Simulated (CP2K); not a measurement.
# CH8BGeNO (SMILES CB(N)[O][GeH3]), step by step

Wanted: a geometry optimisation (PM3), then the harmonic vibrations of CH8BGeNO. 

Program for the calculation: CP2K 2026.2.

1 further run of the same task is left out (it didn't finish).

## Step 1: The system as given

The species is CH8BGeNO (13 atoms), meant as a singlet with charge 0. As SMILES, `CB(N)[O][GeH3]`. The shape comes from a force field and isn't a relaxed structure. This is one conformer, not always the lowest. The run starts from this shape.

Bond lengths: C1–B2 1.540 Å, B2–N3 1.496 Å, B2–O4 1.481 Å, O4–Ge5 1.804 Å, C1–H6 1.175 Å, C1–H7 1.116 Å, C1–H8 1.063 Å, N3–H9 1.050 Å, N3–H10 1.074 Å, Ge5–H11 1.510 Å, Ge5–H12 1.543 Å, Ge5–H13 1.508 Å. Some angles: C1–B2–N3 118.8°, C1–B2–O4 123.5°, N3–B2–O4 117.6°, B2–O4–Ge5 105.0°, B2–C1–H6 109.7°, B2–C1–H7 110.5°, B2–C1–H8 112.6°, B2–N3–H9 111.0°, B2–N3–H10 109.0°, O4–Ge5–H11 109.6°.

## Step 2: A structure relaxation at PM3 (run 1)

molecule.xyz

```xyz
13

C     -1.432900     0.877700     0.512100
B      0.026900     0.749000     0.038000
N      1.124000     1.194600     0.952000
O      0.408900     0.260600    -1.306600
Ge     0.507800    -1.533000    -1.140200
H     -1.681100     2.005800     0.726400
H     -2.136200     0.588100    -0.304100
H     -1.622700     0.328800     1.402100
H      2.065700     1.021500     0.521300
H      1.128600     0.568700     1.825300
H      0.825200    -2.149500    -2.481300
H     -0.801700    -2.125500    -0.580200
H      1.608000    -1.821700    -0.150000
```

gas.inp

```
&GLOBAL
 PROJECT gas
 RUN_TYPE GEO_OPT
 PRINT_LEVEL LOW
&END

&FORCE_EVAL
 METHOD QUICKSTEP
 &DFT
  &QS
   METHOD PM3
   EPS_DEFAULT 1.0E-10
   &SE
    &COULOMB
     CUTOFF [angstrom] 50
     RC_RANGE [angstrom] 0
    &END
    &EXCHANGE
     CUTOFF [angstrom] 50
     RC_RANGE [angstrom] 0
    &END
   &END
  &END
  &POISSON
   PERIODIC NONE
   POISSON_SOLVER ANALYTIC
  &END
  &SCF
   SCF_GUESS ATOMIC
   EPS_SCF 1.0E-07
   MAX_SCF 150
   ADDED_MOS 8
   &DIAGONALIZATION
    ALGORITHM STANDARD
   &END
   &MIXING
    METHOD DIRECT_P_MIXING
    ALPHA 0.4
   &END
  &END
  &PRINT
   &MOMENTS
    PERIODIC F
    REFERENCE COM
    MAX_MOMENT 1
   &END
   &MULLIKEN OFF
   &END
   &HIRSHFELD OFF
   &END
  &END
 &END
 &SUBSYS
  &CELL
   ABC 16.2 16.2 16.3
   PERIODIC NONE
  &END
  &TOPOLOGY
   COORD_FILE_NAME molecule.xyz
   COORD_FILE_FORMAT XYZ
   &CENTER_COORDINATES
   &END
  &END
 &END
&END

&MOTION
 &GEO_OPT
  OPTIMIZER BFGS
  MAX_ITER 100
  MAX_FORCE 1.0E-04
  RMS_FORCE 6.7E-05
 &END
 &PRINT
  &TRAJECTORY
   &EACH
    GEO_OPT 1
   &END
  &END
  &FORCES ON
   &EACH
    GEO_OPT 1
   &END
  &END
  &RESTART OFF
  &END
  &RESTART_HISTORY OFF
  &END
 &END
&END
```

Started as:

```bash
$ OMP_NUM_THREADS=1 cp2k.psmp gas.inp > gas.out
```

Standard output:

```text
CP2K| version string:                                       CP2K version 2026.2
[...]
 GLOBAL| Method name                                                        CP2K
[...]
 GLOBAL| Run type                                                        GEO_OPT
[...]
                             - Atoms:                                         13
[...]
                             - Spherical basis functions:                     28
[...]
 Number of electrons:                                                         30
[...]
     1 P_Mix/Diag. 0.40E+00    0.0     0.83268492       -23.9854663426 -2.40E+01
[...]
  *** SCF run converged in    21 steps ***
[...]
 ENERGY| Total FORCE_EVAL ( QS ) energy [hartree]            -31.047581528862125
[...]
 OPT| Step number                                                              0
[...]
 OPT| Total energy [hartree]                                      -31.0475815289
[...]
 OPT| Step number                                                             61
[...]
 OPT| Total energy [hartree]                                      -31.0798443160
[...]
 OPT| Step number                                                             62
[...]
 OPT| Total energy [hartree]                                      -31.0798444540
[...]
 ***                    GEOMETRY OPTIMIZATION COMPLETED                      ***
[...]
    11 DIIS/Diag.  0.40E-07    0.0     0.00000002       -31.0798444540 -5.68E-14
  *** SCF run converged in    11 steps ***
  Core-core repulsion energy [eV]:                           2082.11115683453045
  Core Hamiltonian energy [eV]:                             -1315.61235945801832
  Two-electron integral energy [eV]:                        -3224.44875003339166
  Electronic energy [eV]:                                   -2927.83673447471438
  Total energy [eV]:                                         -845.72557764018359
  Atomic reference energy [eV]:                               841.63170419848279
  Heat of formation [kcal/mol]:                               -94.40697179992780
[...]
 SE_DIPOLE| Moment [Debye]          0.98982960       0.19445369       0.98831171
 SE_DIPOLE| Derivative [a.u.]       0.00000000       0.00000000       0.00000000
 ENERGY| Total FORCE_EVAL ( QS ) energy [hartree]            -31.079844454012026
[...]
```

Wall time 2.5 s (1 thread of Intel Xeon 6975P-C (Granite Rapids), shared host); peak memory 0.18 GiB.

The path in brief:

```
step  energy from the first frame kept (eV)  largest force (eV/Å)
   1                                 0.0000                1.3259
   4                                -0.1004                0.2868
   7                                -0.1825                0.5215
  10                                -0.2107                0.1511
  13                                -0.2259                0.1182
  16                                -0.2320                0.0421
  19                                -0.2393                0.0852
  22                                -0.2538                0.6245
  25                                -0.2933                0.2638
  28                                -0.3327                0.2551
  31                                -0.3839                0.3562
  34                                -0.4312                0.4036
  37                                -0.4597                0.3450
  40                                -0.4849                0.2406
  43                                -0.4972                0.1331
  46                                -0.5073                0.1794
  49                                -0.5145                0.0905
  52                                -0.5151                0.0326
  55                                -0.5153                0.0196
  58                                -0.5153                0.0128
  61                                -0.5154                0.0075
  63                                -0.5154                0.0047
```

After the run. Bond lengths: C1–B2 1.575 Å, B2–N3 1.453 Å, B2–O4 1.354 Å, O4–Ge5 1.807 Å, C1–H6 1.092 Å, C1–H7 1.101 Å, C1–H8 1.092 Å, N3–H9 0.994 Å, N3–H10 0.992 Å, Ge5–H11 1.516 Å, Ge5–H12 1.524 Å, Ge5–H13 1.516 Å. Some angles: C1–B2–N3 120.2°, C1–B2–O4 126.7°, N3–B2–O4 113.0°, B2–O4–Ge5 117.8°, B2–C1–H6 111.4°, B2–C1–H7 110.4°, B2–C1–H8 110.1°, B2–N3–H9 114.8°, B2–N3–H10 112.2°, O4–Ge5–H11 108.5°.

## Step 3: Vibrational wavenumbers at PM3 (run 2)

molecule.xyz

```xyz
13

C      6.977871     8.557090     9.197571
B      8.515330     8.700212     8.886202
N      9.328495     9.641309     9.636858
O      9.209700     8.052179     7.921609
Ge     8.408395     6.657459     7.098575
H      6.460081     9.513248     9.098502
H      6.511103     7.836784     8.507597
H      6.833789     8.195804    10.218364
H     10.164753     9.925829     9.182120
H      8.800916    10.415433     9.964264
H      8.773942     6.690617     5.627837
H      6.889510     6.670776     7.224888
H      8.905178     5.341889     7.664814
```

molecule.inp

```
&GLOBAL
  PROJECT molecule
  RUN_TYPE VIBRATIONAL_ANALYSIS
  PRINT_LEVEL LOW
&END GLOBAL

&FORCE_EVAL
  METHOD Quickstep
  &DFT
    &QS
      METHOD PM3
      EPS_DEFAULT 1.0E-10
      &SE
        &COULOMB
          CUTOFF [angstrom] 50
          RC_RANGE [angstrom] 0
        &END COULOMB
        &EXCHANGE
          CUTOFF [angstrom] 50
          RC_RANGE [angstrom] 0
        &END EXCHANGE
      &END SE
    &END QS
    &POISSON
      PERIODIC NONE
      POISSON_SOLVER ANALYTIC
    &END POISSON
    &SCF
      SCF_GUESS ATOMIC
      EPS_SCF 1.0E-08
      MAX_SCF 150
      ADDED_MOS 8
      &DIAGONALIZATION
        ALGORITHM STANDARD
      &END DIAGONALIZATION
      &MIXING
        METHOD DIRECT_P_MIXING
        ALPHA 0.4
      &END MIXING
    &END SCF
    &PRINT
      &MOMENTS
        PERIODIC F
        REFERENCE COM
        MAX_MOMENT 1
      &END MOMENTS
      &MULLIKEN OFF
      &END MULLIKEN
      &HIRSHFELD OFF
      &END HIRSHFELD
    &END PRINT
  &END DFT
  &SUBSYS
    &CELL
      ABC 15.7 17.1 16.6
      PERIODIC NONE
    &END CELL
    &TOPOLOGY
      COORD_FILE_NAME molecule.xyz
      COORD_FILE_FORMAT XYZ
      &CENTER_COORDINATES
      &END CENTER_COORDINATES
    &END TOPOLOGY
  &END SUBSYS
&END FORCE_EVAL

&VIBRATIONAL_ANALYSIS
  DX 0.005
  INTENSITIES T
  NPROC_REP 1
  &PRINT
    &PROGRAM_RUN_INFO ON
    &END PROGRAM_RUN_INFO
  &END PRINT
&END VIBRATIONAL_ANALYSIS
```

Started as:

```bash
$ OMP_NUM_THREADS=1 cp2k.psmp -i molecule.inp -o molecule.out
```

Standard output:

```text
CP2K| version string:                                       CP2K version 2026.2
[...]
 GLOBAL| Method name                                                        CP2K
[...]
 GLOBAL| Run type                                           VIBRATIONAL_ANALYSIS
[...]
                             - Atoms:                                         13
[...]
                             - Spherical basis functions:                     28
[...]
  Dipole moment [Debye]
    X=    0.00020799 Y=   -0.00078496 Z=    0.00028511     Total=     0.00086065
 VIB| REPLICA Nr.    1- Energy and Forces for particle:    6  coordinate: Z - DZ
[...]
 VIB|Frequency (cm^-1)  4.9804167928E+01    8.9594491495E+01    1.5905901040E+02
 VIB|IR int (KM/Mole)   1.9140499438E-02    6.1759785680E+00    3.4144505977E-01
[...]
 VIB|Frequency (cm^-1)  1.9957497892E+03    3.0668517457E+03    3.1247948198E+03
 VIB|IR int (KM/Mole)   7.9279239588E-01    5.7928771946E+00    1.2627747623E+00
[...]
 VIB|Frequency (cm^-1)  3.2016755926E+03    3.4421854116E+03    3.5596490358E+03
 VIB|IR int (KM/Mole)   2.6180626367E+00    2.5676547155E-01    5.8835337974E+00
[...]
```

Wall time 3.3 s (1 thread of Intel Xeon 6975P-C (Granite Rapids), shared host); peak memory 0.19 GiB.

## Step 4: Results

```
                               quantity           value
    run 1, PM3: total energy at the end    -31.07984 Eh
              run 1, PM3: dipole moment          1.41 D
          run 1, PM3: heat of formation  -94.4 kcal/mol
 run 2, PM3: lowest harmonic wavenumber         50 cm⁻¹
run 2, PM3: highest harmonic wavenumber       3560 cm⁻¹
          run 2, PM3: zero-point energy    245.0 kJ/mol
```

**Reading.** The optimisation (run 1, PM3) took 62 steps. All 33 modes (run 2, PM3) are real, so the shape is a minimum at this level.
